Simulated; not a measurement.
# YAu2 (P4/mmm): notebook, part 2 of 2

The steps go on from the part before.

### 5 Relaxation of cell and atoms, PBE, target pressure 30 GPa, at which the enthalpy is minimised

input.yaml reads:

```yaml
crystal:
  lattice:
    - [4.24998, 0.0, 0.0]
    - [0.0, 4.24998, 0.0]
    - [0.0, 0.0, 4.21099]
  atoms:
    - { symbol: "Y", position: [0.0, 0.0, 0.0] }
    - { symbol: Au, position: [0.0, 0.5, 0.5] }
    - { symbol: Au, position: [0.5, 0.0, 0.5] }
hamiltonian:
  xc: pbe
  pseudopotentials: { kind: paw }
kpoints:
  mp_grid: { grid: [6, 6, 6] }
scf:
  occupations: { method: fermi_dirac, width: 0.05 }
output:
  forces: true
  stress: true
  eigenvalues: true
relax:
  f_tol: 0.01
  max_steps: 40
  cell: { stress_tol: 0.05, p_target: 30.0 }
```

Potentials or basis: built-in PAW.

Command:

```
dft run input.yaml --threads 2 --pin off --max-ram 5632MiB --backend cpu --events-out ev --progress --plain --runs-dir out
```

The program printed:

```text
Warning: RAYON_NUM_THREADS=2 ignored (pool sized by the plan → 2); use --threads N
Engine: dft, aarch64-unknown-linux-gnu
Pseudopotentials: kind: paw
Pseudopotential: Y, paw, valence charge 11, recommended cutoff 420 eV (normal), Y.paw
Pseudopotential: Au, paw, valence charge 19, recommended cutoff 420 eV (normal), Au.paw
Functional definition: PBE
  parameter kappa = 0.804
  parameter beta = 0.06672455060314922
  exchange = pbe_x(kappa = kappa, mu = beta*pi^2/3)
  correlation = pbe_c(beta = beta)
Crystal: 3 atoms, lattice volume = 76.060 Å³
Basis set: ecut = 420 eV, 1471 PW (Γ), exchange–correlation on 60×60×60 points (8 copies of the dense FFT grid, shifted against one another)
Bands: 30, of which v1, the nominal top of the filled ones, is band 25 counted from 1 (24 counted from 0)
Symmetry: 16 space group operations
Space group: P4/mmm (ITA 123), of the structure as read, at distance tolerance 4.2e-5 Å
k-points: 40 of 216
[... 137 lines left out ...]
  E_ewald      = -5993.589728
  E_smearing   = -0.019848  (= −TS)
  E_closure    = 0.000000  (closes the sum)
  Σ components = -30147.575275   (vs F -30147.575275, Δ=0.00e0)
--- Forces (eV/Å), atoms counted from 1 ---
  atom   1  Y     -0.00000000     0.00000000     0.00000000
  atom   2  Au     0.00000000     0.00000000     0.00000000
  atom   3  Au    -0.00000000    -0.00000000     0.00000000
  max |Σ_I F_I| component: 7.10e-30 eV/Å
--- Stress (GPa, compression-positive) ---
       30.031106      -0.000000       0.000000
       -0.000000      30.031106       0.000000
        0.000000       0.000000      29.955038
  P = ⅓ Tr σ = 30.0057 GPa (300.057 kbar)
--- Band table (eV; the first three rows and the last of 40) ---
  k-point 0: bands = ["-88.9125", "-88.8788", "-40.4970", "-40.4970", "-40.3809", "-40.3163", "-40.1497", "-40.1497", "-24.7254", "-4.9148", "-4.7021", "-4.7021", "8.1007", "9.8191", "9.8626", "11.0819", "11.0836", "11.0836", "12.2837", "13.7637", "13.7637", "14.9488", "16.4150", "19.3645", "19.4504", "19.5266", "21.5065", "21.5065", "22.0608", "22.9972"]
  k-point 1: bands = ["-88.9125", "-88.8788", "-40.4970", "-40.4970", "-40.3812", "-40.3164", "-40.1497", "-40.1497", "-24.7226", "-4.9620", "-4.7095", "-4.7095", "8.3386", "9.8270", "9.9278", "11.2232", "11.2232", "11.2785", "12.4968", "13.7642", "13.7642", "14.9500", "16.4151", "17.5800", "18.9679", "20.2536", "20.3176", "20.3176", "21.9571", "24.1807"]
  k-point 2: bands = ["-88.9125", "-88.8788", "-40.4969", "-40.4969", "-40.3819", "-40.3166", "-40.1496", "-40.1496", "-24.7171", "-5.0543", "-4.7240", "-4.7240", "8.8200", "9.8428", "10.0569", "11.5250", "11.5250", "11.9475", "13.0213", "13.7845", "13.7845", "14.9532", "15.5223", "16.4153", "17.9124", "18.9495", "18.9495", "19.9135", "21.7601", "25.1263"]
  k-point 39: bands = ["-88.8955", "-88.8955", "-40.5964", "-40.4267", "-40.3485", "-40.3485", "-40.2238", "-40.0618", "-24.6923", "-4.9277", "-4.9067", "-4.9067", "10.0154", "10.0154", "10.4455", "10.7430", "12.3200", "12.3200", "13.1962", "13.1962", "13.6585", "14.2780", "17.5126", "17.5608", "18.5472", "18.5472", "19.1668", "20.0779", "20.0779", "22.4965"]
--- Relaxed structure (8 steps of the walk, 8 accepted, 1 SCFs on fresh bases) ---
  F+E_penalty+E_count = -30147.57527463 eV   max|allowed force component| = 3.944e-30 eV/Å   (the final SCF, on the basis selected at the relaxed cell)
  cell:  # Å, volume = 59.0901 Å³
    - [3.709154206766936, -1.4488918663622863e-33, 0.0]
    - [-1.4488918663622863e-33, 3.7091542067669363, 0.0]
    - [0.0, 0.0, 4.295019143546821]
  atoms:
    - { symbol: Y, position: [1.2509162672104182e-35, -5.6055210087259296e-36, 0.0] }
    - { symbol: Au, position: [1.0384965237218562e-35, 0.49999999999999994, 0.49999999999999994] }
    - { symbol: Au, position: [0.5, 6.785630694773485e-36, 0.49999999999999994] }
```

It took 21 s on 2 threads of Arm Neoverse V1, shared host; peak memory 0.39 GiB.

Results:

```yaml
Free_energy: -30147.5753 eV
Relaxed_volume: 19.70 Å³/atom
Relaxed_cell: a = 3.709 Å, b = 3.709 Å, c = 4.295 Å, α = 90.00°, β = 90.00°, γ = 90.00°
Space_group_after_relaxing_to_0.05_Å: P4/mmm (No. 123)
Energy_change_on_relaxing_the_enthalpy_is_what_falls: +400.2 meV/atom
Ionic_steps: 9
Pressure_after_relaxing: 30.0 GPa
Band_gap_on_the_k_mesh: none (metal or under the smearing width)
```

The path:
| step | energy change (eV) | largest force (eV/Å) | volume (Å³) |
| --- | --- | --- | --- |
| 1 | 0.0000 | 0.0000 | 76.06 |
| 2 | 0.4345 | 0.0000 | 65.49 |
| 3 | 1.5554 | 0.0000 | 57.86 |
| 4 | 1.2493 | 0.0000 | 59.18 |
| 5 | 1.2259 | 0.0000 | 59.08 |
| 6 | 1.2763 | 0.0000 | 58.69 |
| 7 | 1.1939 | 0.0000 | 59.11 |
| 8 | 1.1974 | 0.0000 | 59.09 |
| 9 | 1.2005 | 0.0000 | 59.09 |

Final structure:
```
CELL_PARAMETERS angstrom
3.70915 0.00000 0.00000
0.00000 3.70915 0.00000
0.00000 0.00000 4.29502
ATOMIC_POSITIONS crystal
Y 0.00000 0.00000 0.00000
Au 0.00000 0.50000 0.50000
Au 0.50000 0.00000 0.50000
```

Levels at points of the mesh, in eV from the Fermi level:
```
              k point  band 20  band 21  band 22  band 23  band 24  band 25  band 26  band 27  band 28  band 29
   (0.00, 0.00, 0.00)    -4.47    -4.47    -3.29    -1.82     1.13     1.21     1.29     3.27     3.27     3.82
  (0.00, 0.00, -0.50)    -4.43    -4.43    -4.05    -3.28    -1.82    -0.93     0.14     0.14     1.36     3.43
  (0.00, -0.50, 0.00)    -5.84    -5.80    -5.38    -4.72    -4.45     0.33     1.49     2.02     4.67     4.68
 (0.00, -0.50, -0.50)    -5.72    -5.59    -5.33    -5.31    -3.68    -1.61     0.77     2.09     2.70     3.21
 (-0.50, -0.50, 0.00)    -5.07    -4.42    -3.93    -3.29    -2.98    -0.25    -0.25     1.04     1.04     3.30
(-0.50, -0.50, -0.50)    -5.04    -4.58    -3.96    -0.73    -0.68     0.31     0.31     0.93     1.84     1.84
```

Caveat: the volume moved by over 15 %; the plane-wave basis is chosen anew once the cell has moved, so the energies of steps on either side of that aren't comparable. The run has no spin-orbit coupling, so splittings on Au are missing.

### 6 Overview

| cell | target pressure (GPa) | gap on the mesh (eV) | pressure (GPa) |
| --- | --- | --- | --- |
| relaxed to 5 GPa | 5 | none | 5.0 |
| relaxed to 10 GPa | 10 | none | 10.0 |
| relaxed to 20 GPa | 20 | none | 20.0 |
| relaxed to 30 GPa | 30 | none | 30.0 |

Alike in all rows: task relaxation of cell and atoms; level PBE; potentials or basis built-in PAW; no spin polarisation; k mesh 6 × 6 × 6; cutoff (eV) 420; smearing fermi-dirac 0.05 eV.

Caveats: the plane-wave basis is chosen anew once the cell has moved, so the energies of steps on either side of that aren't comparable; the volume moved by over 15 % (some runs).

Total energies depend on the potentials used, so only differences within one code and one set of settings carry meaning.
